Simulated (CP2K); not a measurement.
# GFN1-xTB run of AlBSi2H8S (SMILES B[SiH]([SiH3])[S][AlH2])

Aim: the energy difference between two shapes of AlBSi2H8S at GFN1-xTB, from 2 runs. The job is set up through an ASE script.

The calculation is run with CP2K 2026.2.

3 further runs of the same task are left out: 3 set aside as unsound or not needed.

## 1. The system as given

AlBSi2H8S: 13 atoms, total charge 0, spin state singlet. As SMILES, `B[SiH]([SiH3])[S][AlH2]`. Geometry: a rough force-field guess. This is one conformer, not always the lowest.

Bond lengths: B1–Si2 1.945 Å, Si2–Si3 2.214 Å, Si2–S4 2.112 Å, S4–Al5 2.241 Å, B1–H6 1.247 Å, B1–H7 1.141 Å, Si2–H8 1.452 Å, Si3–H9 1.422 Å, Si3–H10 1.485 Å, Si3–H11 1.503 Å, Al5–H12 1.606 Å, Al5–H13 1.632 Å. Some angles: B1–Si2–Si3 109.7°, B1–Si2–S4 114.5°, Si3–Si2–S4 108.9°, Si2–S4–Al5 98.1°, B1–Si2–H8 107.5°, Si3–Si2–H8 106.2°, S4–Si2–H8 109.8°, Si2–B1–H6 116.2°, Si2–B1–H7 122.9°, Si2–Si3–H9 111.7°.

## 2. Energy and forces at GFN1-xTB

Contents of cp2k_ase.py:

```python
import numpy as np
from ase import Atoms
from ase.calculators.cp2k import CP2K

atoms = Atoms(['B', 'Si', 'Si', 'S', 'Al', 'H', 'H', 'H', 'H', 'H', 'H', 'H', 'H'],
              positions=[(-0.622100, -1.084300, 1.626400),
                         (-0.299700, -1.098000, -0.291500),
                         (1.729900, -0.319300, -0.712100),
                         (-1.702700, 0.002200, -1.423200),
                         (-1.396000, 1.999600, -0.453800),
                         (-1.601000, -0.417700, 2.016100),
                         (0.063000, -1.606500, 2.373900),
                         (-0.299300, -2.484200, -0.723900),
                         (2.027900, -0.355000, -2.102000),
                         (1.872700, 1.069100, -0.204100),
                         (2.734000, -1.153800, 0.032800),
                         (-0.258000, 2.987800, -1.007900),
                         (-2.228400, 2.425400, 0.884100)])
atoms.set_cell([13.0, 13.5, 12.5])
atoms.center()
inp = """
&FORCE_EVAL
    METHOD QUICKSTEP
    &DFT
        &QS
            METHOD XTB
            EPS_DEFAULT 1.0E-10
            &XTB
                GFN_TYPE TBLITE
                &TBLITE
                    METHOD GFN1
                &END TBLITE
                CHECK_ATOMIC_CHARGES F
            &END XTB
        &END QS
        &POISSON
            PERIODIC NONE
            POISSON_SOLVER ANALYTIC
        &END POISSON
        &SCF
            SCF_GUESS ATOMIC
            EPS_SCF 1.0E-06
            MAX_SCF 150
            ADDED_MOS 4
            &DIAGONALIZATION
                ALGORITHM STANDARD
            &END DIAGONALIZATION
            &MIXING
                METHOD DIRECT_P_MIXING
                ALPHA 0.4
            &END MIXING
            &SMEAR ON
                METHOD FERMI_DIRAC
                ELECTRONIC_TEMPERATURE [K] 300
            &END SMEAR
        &END SCF
        &PRINT
            &MOMENTS
                PERIODIC F
                REFERENCE COM
                MAX_MOMENT 1
            &END MOMENTS
            &MO ON
                ENERGIES T
                OCCUPATION_NUMBERS T
                NDIGITS 6
                &EACH
                    QS_SCF 0
                &END EACH
                ADD_LAST NUMERIC
            &END MO
            &HIRSHFELD OFF
            &END HIRSHFELD
        &END PRINT
    &END DFT
    &SUBSYS
    &END SUBSYS
&END FORCE_EVAL
"""
calc = CP2K(command="cp2k.psmp -s", label="mol", inp=inp, basis_set=None, basis_set_file=None, potential_file=None, pseudo_potential=None, xc=None, cutoff=None, max_scf=None, charge=None, uks=False,
            force_eval_method=None, print_level="LOW", poisson_solver=None, stress_tensor=False)
atoms.calc = calc
e = atoms.get_potential_energy()
f = atoms.get_forces()
print(f"energy = {e:.6f} eV")
print("forces (eV/angstrom):")
for s, v in zip(atoms.get_chemical_symbols(), f):
    print(f"{s:2s} {v[0]:10.5f} {v[1]:10.5f} {v[2]:10.5f}")
```

Started as:

```console
OMP_NUM_THREADS=1 python cp2k_ase.py
```

What it wrote:

```text
energy = -392.120682 eV
forces (eV/angstrom):
B    -1.46300    0.64074   -0.64037
Si   -1.59246   -0.30553   -0.32289
Si    1.54904    0.31589    0.96905
S     0.04210    0.62026    0.25779
Al    0.00287   -0.04552    0.21845
H     0.68436   -0.34363    0.31352
H     0.58157   -0.41965    1.27877
H    -0.22628   -0.27332   -0.16112
H     0.42779    0.13156   -0.65468
H     0.24858   -0.21479   -0.22568
H    -0.07792    0.48811   -0.42996
H    -0.54024   -0.36329    0.14510
H     0.36358   -0.23083   -0.74799
```

mol.out:

```text
CP2K| version string:                                       CP2K version 2026.2
 CP2K| Input file name                                                   mol.inp

[... 16 lines left out ...]
 *** WARNING in qs_kind_types.F:2330 :: Information provided in the input ***
[... 11 lines left out ...]
 *** WARNING in qs_kind_types.F:2330 :: Information provided in the input ***
[... 76 lines left out ...]
  Repulsive potential energy:                                   0.12040521773067
[... 4 lines left out ...]
  Electronic entropic energy:                                  -0.00000000000000
[... 5 lines left out ...]
 TB_DIPOLE| Dipole type                                             non-periodic
[... 3 lines left out ...]
 TB_DIPOLE| Derivative [a.u.]       0.00000000       0.00000000       0.00000000
[... 39 lines left out ...]
 -------------------------------------------------------------------------------
```

Run time: 1.4 s. Hardware: 1 thread of Intel Xeon Platinum 8488C (Sapphire Rapids), shared host; peak memory 0.19 GiB.

## 3. The distorted shape, same level

Contents of calc.py:

```python
import numpy as np
from ase import Atoms
from ase.calculators.cp2k import CP2K

atoms = Atoms(['B', 'Si', 'Si', 'S', 'Al', 'H', 'H', 'H', 'H', 'H', 'H', 'H', 'H'],
              positions=[(-0.656632, -0.999577, 1.704882),
                         (-0.260570, -1.081490, -0.024697),
                         (1.656769, -0.396844, -0.608295),
                         (-1.588230, 0.121631, -1.548620),
                         (-1.436435, 2.102541, -0.423446),
                         (-1.657193, -0.504520, 1.983351),
                         (0.099805, -1.580231, 2.336494),
                         (-0.279354, -2.435471, -0.747302),
                         (2.015190, -0.336170, -2.077813),
                         (1.987640, 1.139787, -0.198938),
                         (2.746567, -1.074385, -0.016527),
                         (-0.308537, 2.807054, -1.047107),
                         (-2.277840, 2.532275, 0.965537)])
atoms.set_cell([13.0, 13.2, 12.4])
atoms.center()
template = """
&FORCE_EVAL
   METHOD QUICKSTEP
   &DFT
      CHARGE 0
      MULTIPLICITY 1
      &QS
         METHOD XTB
         EPS_DEFAULT 1.0E-10
         &XTB
            GFN_TYPE TBLITE
            &TBLITE
               METHOD GFN1
            &END TBLITE
            CHECK_ATOMIC_CHARGES F
         &END XTB
      &END QS
      &POISSON
         PERIODIC NONE
         POISSON_SOLVER ANALYTIC
      &END POISSON
      &SCF
         SCF_GUESS ATOMIC
         EPS_SCF 1.0E-06
         MAX_SCF 150
         ADDED_MOS 4
         &DIAGONALIZATION
            ALGORITHM STANDARD
         &END DIAGONALIZATION
         &MIXING
            METHOD DIRECT_P_MIXING
            ALPHA 0.4
         &END MIXING
         &SMEAR ON
            METHOD FERMI_DIRAC
            ELECTRONIC_TEMPERATURE [K] 300
         &END SMEAR
      &END SCF
      &PRINT
         &MOMENTS
            PERIODIC F
            REFERENCE COM
            MAX_MOMENT 1
         &END MOMENTS
         &MO ON
            ENERGIES T
            OCCUPATION_NUMBERS T
            NDIGITS 6
            &EACH
               QS_SCF 0
            &END EACH
            ADD_LAST NUMERIC
         &END MO
         &HIRSHFELD OFF
         &END HIRSHFELD
      &END PRINT
   &END DFT
   &SUBSYS
   &END SUBSYS
&END FORCE_EVAL
"""
calc = CP2K(command="cp2k.psmp -s", label="job", inp=template, basis_set=None, basis_set_file=None, potential_file=None, pseudo_potential=None, xc=None, cutoff=None, max_scf=None, charge=None, uks=False,
            force_eval_method=None, print_level="LOW", poisson_solver=None, stress_tensor=False)
atoms.calc = calc
e = atoms.get_potential_energy()
f = atoms.get_forces()
print(f"energy = {e:.6f} eV")
print("forces (eV/angstrom):")
for s, v in zip(atoms.get_chemical_symbols(), f):
    print(f"{s:2s} {v[0]:10.5f} {v[1]:10.5f} {v[2]:10.5f}")
```

Started as:

```console
OMP_NUM_THREADS=1 python calc.py
```

What it wrote:

```text
energy = -390.412815 eV
forces (eV/angstrom):
B    -1.21091   -0.49918    2.42497
Si   -3.88905   -0.96696   -6.43521
Si    3.92551    3.61893   -1.76954
S     1.04870   -0.21000    2.18513
Al   -0.90356   -1.37747    0.38288
H    -0.67830    0.63946    1.38578
H     0.47216   -0.32945    1.70441
H    -0.16228    0.58419    0.64772
H    -0.21267   -0.11536    0.66541
H    -0.32711   -1.50212   -0.38117
H     0.91290   -0.45307    0.35953
H     0.49508    0.88799   -0.14949
H     0.52954   -0.27695   -1.02042
```

job.out:

```text
CP2K| version string:                                       CP2K version 2026.2
 CP2K| Input file name                                                   job.inp

[... 16 lines left out ...]
 *** WARNING in qs_kind_types.F:2330 :: Information provided in the input ***
[... 11 lines left out ...]
 *** WARNING in qs_kind_types.F:2330 :: Information provided in the input ***
[... 81 lines left out ...]
  Repulsive potential energy:                                   0.15482295548634
[... 4 lines left out ...]
  Electronic entropic energy:                                  -0.00000000000075
[... 5 lines left out ...]
 TB_DIPOLE| Dipole type                                             non-periodic
[... 3 lines left out ...]
 TB_DIPOLE| Derivative [a.u.]       0.00000000       0.00000000       0.00000000
[... 38 lines left out ...]
 -------------------------------------------------------------------------------
```

Run time: 1.4 s. Hardware: 1 thread of Intel Xeon Platinum 8488C (Sapphire Rapids), shared host; peak memory 0.19 GiB.

## 4. Outcome

Level: GFN1-xTB.

```
                                                  quantity         value
                                 first shape: total energy  -14.41017 Eh
    first shape: dipole moment (from atomic charges alone)        0.43 D
                                  first shape: HOMO energy     -10.78 eV
                                  first shape: LUMO energy      -8.92 eV
                                first shape: HOMO–LUMO gap       1.86 eV
                             distorted shape: total energy  -14.34741 Eh
distorted shape: dipole moment (from atomic charges alone)        1.76 D
                              distorted shape: HOMO energy     -10.79 eV
                              distorted shape: LUMO energy      -9.47 eV
                            distorted shape: HOMO–LUMO gap       1.32 eV
                    energy change with the atoms displaced      1.708 eV
```

**Reading.** With the atoms displaced the energy rises by 1.71 eV (165 kJ/mol). The first shape isn't relaxed at this level, so the change isn't measured from a minimum. The dipole (first shape) comes from point charges on the atoms alone, without atomic dipoles, so it is partial. The dipole (distorted shape) comes from point charges on the atoms alone, without atomic dipoles, so it is partial.
